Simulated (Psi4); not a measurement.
# HfHCl3O (SMILES Cl[Hf](Cl)(Cl)O) at BLYP/def2-SVP (core potential)

What is the energy change on altering one bond length of HfHCl3O at BLYP/def2-SVP (core potential)? 

The results are computed with Psi4 1.11.

19 further runs of the same task are left out: 19 that didn't finish. Runs told in other sessions of the task aren't counted.

**1. The structure to begin with**

The species is HfHCl3O (6 atoms), meant as a singlet with charge 0. As SMILES, `Cl[Hf](Cl)(Cl)O`. Geometry: relaxed at PBE0-D4/def2-TZVP.

Bond lengths: Cl1–Hf2 2.337 Å, Hf2–Cl3 2.337 Å, Hf2–Cl4 2.337 Å, Hf2–O5 1.881 Å, O5–H6 0.953 Å. Angles: Cl1–Hf2–Cl3 109.7°, Cl1–Hf2–Cl4 109.7°, Cl1–Hf2–O5 109.2°, Cl3–Hf2–Cl4 109.7°, Cl3–Hf2–O5 109.2°, Cl4–Hf2–O5 109.2°, Hf2–O5–H6 179.9°.

**2. A single-point energy at BLYP/def2-SVP (core potential)**

Input file cl3hhfo.json:

```json
{
  "schema_name": "qcschema_input",
  "schema_version": 1,
  "molecule": {
    "schema_name": "qcschema_molecule",
    "schema_version": 2,
    "symbols": ["Cl", "Hf", "Cl", "Cl", "O", "H"],
    "geometry": [1.65683628, -0.19095682, -4.41545847, -0.04318024, -0.6623679, -0.36719268, -4.27527859, -1.8884978, -0.66089392, 2.24119629, -3.71348191, 1.86277863, 0.15885038, 2.44150726, 1.3551415, 0.26157589, 4.01381608, 2.22560605],
    "molecular_charge": 0,
    "molecular_multiplicity": 1,
    "fix_symmetry": "c1",
    "fix_com": true,
    "fix_orientation": true
  },
  "driver": "energy",
  "model": {
    "method": "blyp",
    "basis": "def2-SVP"
  },
  "keywords": {
    "reference": "rks",
    "puream": true,
    "e_convergence": 1e-09,
    "d_convergence": 1e-08,
    "scf_type": "pk",
    "dft_radial_points": 99,
    "dft_spherical_points": 590
  }
}
```

Started as:

```bash
$ psi4 --qcschema cl3hhfo.json -n 1 --memory 2200MB
```

stdout:

```text
[...]
    !!!  WARNING: ECP capability is in beta. Please check occupations closely.  !!!
[...]
  Running in c1 symmetry.
[...]
  Nuclear repulsion =  361.304237010780241
[...]
  Multiplicity = 1
[...]
  Nalpha       = 36
  Nbeta        = 36
[...]
    Number of basis functions: 105
[...]
   @RKS iter   1: -1503.89013519151877   -1.95968e-01   8.67549e-03 DIIS/ADIIS
[...]
   @RKS iter  13: -1504.22315731963977   -4.77485e-12   5.88830e-09 DIIS
[...]
    Orbital Energies [Eh]
    ---------------------
    Doubly Occupied:
       1A   -100.702090     2A   -100.702060     3A   -100.702060
       4A    -18.819366     5A     -9.169430     6A     -9.169406
       7A     -9.169406     8A     -7.002611     9A     -7.002594
      10A     -7.002593    11A     -7.000276    12A     -7.000275
      13A     -7.000249    14A     -6.999963    15A     -6.999959
      16A     -6.999957    17A     -2.399443    18A     -1.292571
      19A     -1.283871    20A     -1.283871    21A     -0.894345
      22A     -0.731311    23A     -0.722725    24A     -0.722724
      25A     -0.486871    26A     -0.344500    27A     -0.337620
      28A     -0.337619    29A     -0.322340    30A     -0.322336
      31A     -0.300596    32A     -0.300596    33A     -0.297862
      34A     -0.282245    35A     -0.282244    36A     -0.278452
[...]
  @RKS Final Energy: -1504.22315731963977
   => Energetics <=
    Nuclear Repulsion Energy =            361.3042370107802412
    One-Electron Energy =               -2810.7658846581334728
    Two-Electron Energy =                1044.9471176203487630
    DFT Exchange-Correlation Energy =     -99.7086272926351711
    Empirical Dispersion Energy =           0.0000000000000000
    VV10 Nonlocal Energy =                  0.0000000000000000
    Total Energy =                      -1504.2231573196397676
[...]
 Multipole Moments:
 ------------------------------------------------------------------------------------
     Multipole            Electronic (a.u.)      Nuclear  (a.u.)        Total (a.u.)
 ------------------------------------------------------------------------------------
 L = 1.  Multiply by 2.5417464519 to convert [e a0] to [Debye]
 Dipole X            :          5.4640949           -5.3989663            0.0651286
 Dipole Y            :         83.8809845          -82.8824616            0.9985228
 Dipole Z            :         46.5237579          -45.9703280            0.5534299
 Magnitude           :                                                    1.1434921
[...]
```

The result, in JSON:

```text
{
 "driver": "energy",
 "model": {
  "method": "blyp",
  "basis": "def2-SVP"
 },
 "success": true,
 "return_result": -1504.2231573196398,
 "properties": {
  "calcinfo_nbasis": 105,
  "calcinfo_nmo": 105,
  "calcinfo_nalpha": 36,
  "calcinfo_nbeta": 36,
  "calcinfo_natom": 6,
  "nuclear_repulsion_energy": 361.30423701078024,
  "return_energy": -1504.2231573196398,
  "scf_one_electron_energy": -2810.7658846581335,
  "scf_two_electron_energy": 1044.9471176203488,
  "scf_xc_energy": -99.70862729263517,
  "scf_dipole_moment": [0.06512863845282357, 0.998522823862956, 0.5534298706707759],
  "scf_total_energy": -1504.2231573196398,
  "scf_iterations": 13
 }
}
```

Run time: 11 s. Hardware: 1 thread of Intel Xeon 6975P-C (Granite Rapids), shared host; peak memory 0.79 GiB.

**3. The distorted shape: energy and gradient at BLYP/def2-SVP (core potential)**

Input file calc.dat:

```
memory 2.2 GB

molecule {
  0 1
  Cl     1.011720    -0.063626    -2.657942
  Hf    -0.022850    -0.350510    -0.194310
  Cl    -2.262380    -0.999350    -0.349730
  Cl     1.185990    -1.965090     0.985740
  O      0.084060     1.291990     0.717110
  H      0.138420     2.124020     1.177740
  symmetry c1
}

set {
  puream               true
  e_convergence        1e-09
  d_convergence        1e-08
  scf_type             pk
  dft_radial_points    99
  dft_spherical_points 590
}

result = gradient("blyp/def2-SVP")
print_variables()
```

Started as:

```bash
$ psi4 -n 1 calc.dat calc.out
```

calc.out:

```text
[...]
    !!!  WARNING: ECP capability is in beta. Please check occupations closely.  !!!
[...]
  Running in c1 symmetry.
[...]
  Nuclear repulsion =  347.778877712656765
[...]
  Multiplicity = 1
[...]
  Nalpha       = 36
  Nbeta        = 36
[...]
    Number of basis functions: 105
[...]
   @RKS iter   1: -1503.85255951746035   -2.92207e-01   8.91046e-03 ADIIS/DIIS
[...]
   @RKS iter  14: -1504.20671292929092   -1.81899e-12   2.34038e-09 DIIS
[...]
    Orbital Energies [Eh]
    ---------------------
    Doubly Occupied:
       1A   -100.714688     2A   -100.714668     3A   -100.675539
       4A    -18.832969     5A     -9.181881     6A     -9.181865
       7A     -9.138392     8A     -7.015121     9A     -7.015111
      10A     -7.012794    11A     -7.012781    12A     -7.012354
      13A     -7.012346    14A     -6.973113    15A     -6.969146
      16A     -6.968888    17A     -2.420936    18A     -1.312082
      19A     -1.303768    20A     -1.300395    21A     -0.907026
      22A     -0.740203    23A     -0.734391    24A     -0.684168
      25A     -0.499917    26A     -0.352672    27A     -0.350032
      28A     -0.340559    29A     -0.330620    30A     -0.316466
      31A     -0.303621    32A     -0.301886    33A     -0.292378
      34A     -0.288768    35A     -0.250988    36A     -0.250513
[...]
  @RKS Final Energy: -1504.20671292929092
   => Energetics <=
    Nuclear Repulsion Energy =            347.7788777126567652
    One-Electron Energy =               -2783.6324501577241790
    Two-Electron Energy =                1031.2888324183732038
    DFT Exchange-Correlation Energy =     -99.6419729025965921
    Empirical Dispersion Energy =           0.0000000000000000
    VV10 Nonlocal Energy =                  0.0000000000000000
    Total Energy =                      -1504.2067129292909158
[...]
 Multipole Moments:
 ------------------------------------------------------------------------------------
     Multipole            Electronic (a.u.)      Nuclear  (a.u.)        Total (a.u.)
 ------------------------------------------------------------------------------------
 L = 1.  Multiply by 2.5417464519 to convert [e a0] to [Debye]
 Dipole X            :         -1.3406219            1.1404472           -0.2001747
 Dipole Y            :         16.7012260          -15.8013716            0.8998544
 Dipole Z            :         15.5365700          -14.3696146            1.1669554
 Magnitude           :                                                    1.4871425
[...]
  -Total Gradient:
     Atom            X                  Y                   Z
    ------   -----------------  -----------------  -----------------
       1        0.018200847459     0.004779646798    -0.043532205740
       2       -0.021925117332    -0.000219296669     0.056445071628
       3        0.008085158112     0.002181110794    -0.000341387202
       4       -0.003867398108     0.005526018151    -0.004972245504
       5        0.000361742499     0.002904008807     0.001155563871
       6       -0.000870853578    -0.015143586180    -0.008693869577
[...]
```

Run time: 16 s. Hardware: 1 thread of Intel Xeon 6975P-C (Granite Rapids), shared host; peak memory 0.78 GiB.

**4. What came out**

At BLYP/def2-SVP (core potential):

| quantity | value |
| --- | --- |
| first shape: total energy | -1504.22316 Eh |
| first shape: dipole moment | 2.91 D |
| first shape: HOMO energy | -7.58 eV |
| first shape: LUMO energy | -1.91 eV |
| first shape: HOMO–LUMO gap | 5.67 eV |
| distorted shape: total energy | -1504.20671 Eh |
| distorted shape: dipole moment | 3.78 D |
| distorted shape: HOMO energy | -6.82 eV |
| distorted shape: LUMO energy | -2.48 eV |
| distorted shape: HOMO–LUMO gap | 4.34 eV |
| distorted shape: largest force on an atom | 3.114 eV/Å |
| energy change with the Cl1–Hf2 bond stretched from 2.337 to 2.687 Å | 0.447 eV |

With the Cl1–Hf2 bond stretched from 2.337 to 2.687 Å the energy rises by 0.45 eV (10.3 kcal/mol). The first shape isn't relaxed at this level, so the change isn't measured from a minimum.
